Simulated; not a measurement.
# ZnNi3: one candidate structure

Aim: relax ZnNi3 from this start, A15 type (Pm-3n, No. 223), and see where it ends.

Computed with an electronic-structure code (DFT r2SCAN, scalar-relativistic, plane waves, PAW, unless a step's input says otherwise).

## 1. Starting point

It takes space group Pm-3n (No. 223, cubic). Conventional cell: a = 4.482 Å, b = 4.482 Å, c = 4.482 Å, α = 90.00°, β = 90.00°, γ = 90.00°. Zn (site symmetry m-3) has 12 Ni at 2.51 Å as nearest neighbours. Ni (site symmetry -4m2) has 2 Ni at 2.24 Å and 4 Zn at 2.51 Å as nearest neighbours.

Coordinates:

```cif
data_structure
_symmetry_space_group_name_H-M 'P 1'
_symmetry_Int_Tables_number 1
_cell_length_a 4.4817
_cell_length_b 4.4817
_cell_length_c 4.4817
_cell_angle_alpha 90.000
_cell_angle_beta 90.000
_cell_angle_gamma 90.000
_cell_volume 90.02
loop_
_atom_site_label
_atom_site_type_symbol
_atom_site_fract_x
_atom_site_fract_y
_atom_site_fract_z
_atom_site_occupancy
Zn1 Zn 0.00000 0.00000 0.00000 1
Zn2 Zn 0.50000 0.50000 0.50000 1
Ni1 Ni 0.00000 0.50000 0.25000 1
Ni2 Ni 0.00000 0.50000 0.75000 1
Ni3 Ni 0.25000 0.00000 0.50000 1
Ni4 Ni 0.75000 0.00000 0.50000 1
Ni5 Ni 0.50000 0.75000 0.00000 1
Ni6 Ni 0.50000 0.25000 0.00000 1
```

## 2. A first look at the start

input.yaml

```yaml
crystal:
  lattice:
    - [4.4817464596, 0.0, 0.0]
    - [0.0, 4.4817464596, 0.0]
    - [0.0, 0.0, 4.4817464596]
  atoms:
    - { symbol: Zn, position: [0.0, 0.0, 0.0] }
    - { symbol: Zn, position: [0.5, 0.5, 0.5] }
    - { symbol: Ni, position: [0.0, 0.5, 0.25], spin: 2.0 }
    - { symbol: Ni, position: [0.0, 0.5, 0.75], spin: 2.0 }
    - { symbol: Ni, position: [0.25, 0.0, 0.5], spin: 2.0 }
    - { symbol: Ni, position: [0.75, 0.0, 0.5], spin: 2.0 }
    - { symbol: Ni, position: [0.5, 0.75, 0.0], spin: 2.0 }
    - { symbol: Ni, position: [0.5, 0.25, 0.0], spin: 2.0 }
basis:
  ecutwfc: 500
kpoints:
  mp_grid: { grid: [4, 4, 4] }
hamiltonian:
  xc: r2scan
scf:
  occupations: { method: gaussian, width: 0.1 }
  lower_state_search: "off"
output:
  forces: true
  stress: true
  eigenvalues: true
  populations: true
magnetization:
  spin_polarized: true
```

Command:

```
$ dft run input.yaml --threads 1 --pin off --max-ram 2560MiB --backend cpu --events-out ev --progress --plain --runs-dir out
```

Log, cut to the lines that bear on the results:

```text
Warning: RAYON_NUM_THREADS=1 ignored (pool sized by the plan → 1); use --threads N
[...]
Pseudopotentials: kind: paw
Pseudopotential: Zn, paw, valence charge 12, recommended cutoff 500 eV (meta_gga), Zn.paw
Pseudopotential: Ni, paw, valence charge 18, recommended cutoff 500 eV (meta_gga), Ni.paw
Functional definition: r2SCAN
[...]
Crystal: 8 atoms, lattice volume = 90.021 Å³
Basis set: ecut = 500 eV, 2301 PW (Γ), exchange–correlation on 144×144×144 points (64 copies of the dense FFT grid, shifted against one another)
Bands: 87, of which v1, the nominal top of the filled ones, is band 66 counted from 1 (65 counted from 0)
Symmetry: 48 space group operations
[...]
  atom   6  Ni     0.00000000    -0.00000000     0.00000000
  atom   7  Ni    -0.00000000     0.00000000    -0.00000000
  atom   8  Ni     0.00000000     0.00000000     0.00000000
[...]
--- Stress (GPa, compression-positive) ---
        1.012154       0.000000       0.000000
        0.000000       1.012154       0.000000
        0.000000       0.000000       1.012154
  P = ⅓ Tr σ = 1.0122 GPa (10.122 kbar)
--- Band table (eV; the first three rows and the last of 20) ---
[...]
--- Löwdin populations: 8 sites ---
  site symbol       q [e]    m [muB]
     0     Zn     11.0613    -0.0069
     1     Zn     11.0613    -0.0069
     2     Ni     17.9734     0.5522
     3     Ni     17.9734     0.5522
     4     Ni     17.9734     0.5522
     5     Ni     17.9734     0.5522
     6     Ni     17.9734     0.5522
     7     Ni     17.9734     0.5522
  spilling = 0.015431 (of n_electrons = 132.000000)
```

Wall time 2.7 min (1 thread of AMD EPYC 7B13 (Zen 3), shared host); peak memory 1 GiB.

Site by site:

| atom | moment in the atom's sphere (μB) | Löwdin electrons |
| --- | --- | --- |
| Zn1 | -0.02 | 11.06 |
| Zn2 | -0.02 | 11.06 |
| Ni3 | 0.55 | 17.97 |
| Ni4 | 0.55 | 17.97 |
| Ni5 | 0.55 | 17.97 |
| Ni6 | 0.55 | 17.97 |
| Ni7 | 0.55 | 17.97 |
| Ni8 | 0.55 | 17.97 |

The Löwdin counts miss 2.04 of the 132 electrons, which the atomic orbitals do not span, so they are no charges.

From the probe: pressure 1.0 GPa, largest force 0.00 eV/Å, gap on this mesh none (metal). The gap decides the next run's mesh: 8×8×8 points.

(Continued in part 2 of 3.)
